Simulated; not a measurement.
# Ta2Ga3: what a guessed cell relaxes into

The task: take a trial cell of Ta2Ga3 to zero force and stress.

Method: DFT PBE, scalar-relativistic, plane waves, PAW.

## 1. The system as given

The structure is cubic, space group Pn-3m (No. 224). The conventional cell has a = 5.879 Å, b = 5.879 Å, c = 5.879 Å, α = 90.00°, β = 90.00°, γ = 90.00°. Ta (site symmetry -3m) has 6 Ga at 2.55 Å as nearest neighbours. Around Ga (site symmetry -42m) lie 4 Ta at 2.55 Å.

As a file:

```xyz
10
Lattice="5.8787 0.0000 0.0000 0.0000 5.8787 0.0000 0.0000 0.0000 5.8787" Properties=species:S:1:pos:R:3 pbc="T T T"
Ta    1.4697    1.4697    1.4697
Ta    1.4697    4.4090    4.4090
Ta    4.4090    4.4090    1.4697
Ta    4.4090    1.4697    4.4090
Ga    0.0000    2.9394    2.9394
Ga    0.0000    2.9394    0.0000
Ga    2.9394    0.0000    2.9394
Ga    0.0000    0.0000    2.9394
Ga    2.9394    0.0000    0.0000
Ga    2.9394    2.9394    0.0000
```

A structure generator made this guess: species swapped into a database cell of Mg3P2 (Pn-3m, No. 224), with Ga on the Mg sites and Ta on the P sites. Its size is a rough estimate.

## 2. The guess as it stands, on a coarse mesh

input.yaml

```yaml
crystal:
  lattice:
    - [5.87872402, 0.0, 0.0]
    - [0.0, 5.87872402, 0.0]
    - [0.0, 0.0, 5.87872402]
  atoms:
    - { symbol: Ta, position: [0.25, 0.25, 0.25] }
    - { symbol: Ta, position: [0.25, 0.75, 0.75] }
    - { symbol: Ta, position: [0.75, 0.75, 0.25] }
    - { symbol: Ta, position: [0.75, 0.25, 0.75] }
    - { symbol: Ga, position: [0.0, 0.5, 0.5] }
    - { symbol: Ga, position: [0.0, 0.5, 0.0] }
    - { symbol: Ga, position: [0.5, 0.0, 0.5] }
    - { symbol: Ga, position: [0.0, 0.0, 0.5] }
    - { symbol: Ga, position: [0.5, 0.0, 0.0] }
    - { symbol: Ga, position: [0.5, 0.5, 0.0] }
basis:
  ecutwfc: 420
kpoints:
  mp_grid: { grid: [4, 4, 4] }
hamiltonian:
  xc: pbe
scf:
  occupations: { method: gaussian, width: 0.1 }
  lower_state_search: "off"
output:
  forces: true
  stress: true
  eigenvalues: true
```

Launch:

```console
> dft run input.yaml --threads 1 --pin off --max-ram 2560MiB --backend cpu --events-out ev --progress --plain --runs-dir out
```

The session goes on with these runs: rough relaxation on the coarse mesh; relaxation on the finer mesh.

Before running it: what results should come out? Wanted: conventional cell; volume; energy over the elements; gap on the mesh.

As calculated:

| quantity | value |
| --- | --- |
| symmetry at the end (tolerance 0.05 Å) | space group Pn-3m (No. 224) |
| conventional cell | a = 6.083 Å, b = 6.083 Å, c = 6.083 Å, α = 90.00°, β = 90.00°, γ = 90.00° |
| volume | 22.51 Å³/atom |
| energy over the elements | +0.94 eV/atom |
| gap on the mesh | none (metal) |

In words: The space group Pn-3m (No. 224) is kept, and the volume per atom grows by 10.8 % from the first guess. With a positive formation energy it can't be a ground state. No finished test with a distortion of lower symmetry is shown, so the end may be a saddle point. Spin-orbit coupling is left out for Ta.

Wall time of the runs with 10 atoms in the input, where recorded: PBE single point, 8.4 s; PBE cell relaxation (2 runs), 41 to 81 s each. They ran on one thread of Arm Neoverse V2. Each time covers all that its run computed. The hosts were shared, so the times are rough. The program was a development build.
